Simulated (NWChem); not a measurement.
```csv
,SMILES,formula,geometry optimised at
A,C(N)C=C,C3H7N,PBE0/def2-SVP
B,F[Se][SeH],HSe2F,PBE0/def2-SVP
C,[CH3][Sn][I],"CH3ISn, singlet",PBE0/def2-SVP
D,[F][Zn][SeH],ZnHSeF,PBE0/def2-SVP
```

**Question.** Rank by vertical ionisation energy (ΔSCF), lowest first, as NWChem gives it at PBE0/def2-SVP; def2 core potentials past Kr. Flexible species stand in one conformer each, which need not be the lowest.

**Answer.** C (8.41 eV), A (9.08 eV), B (9.40 eV), D (9.68 eV)
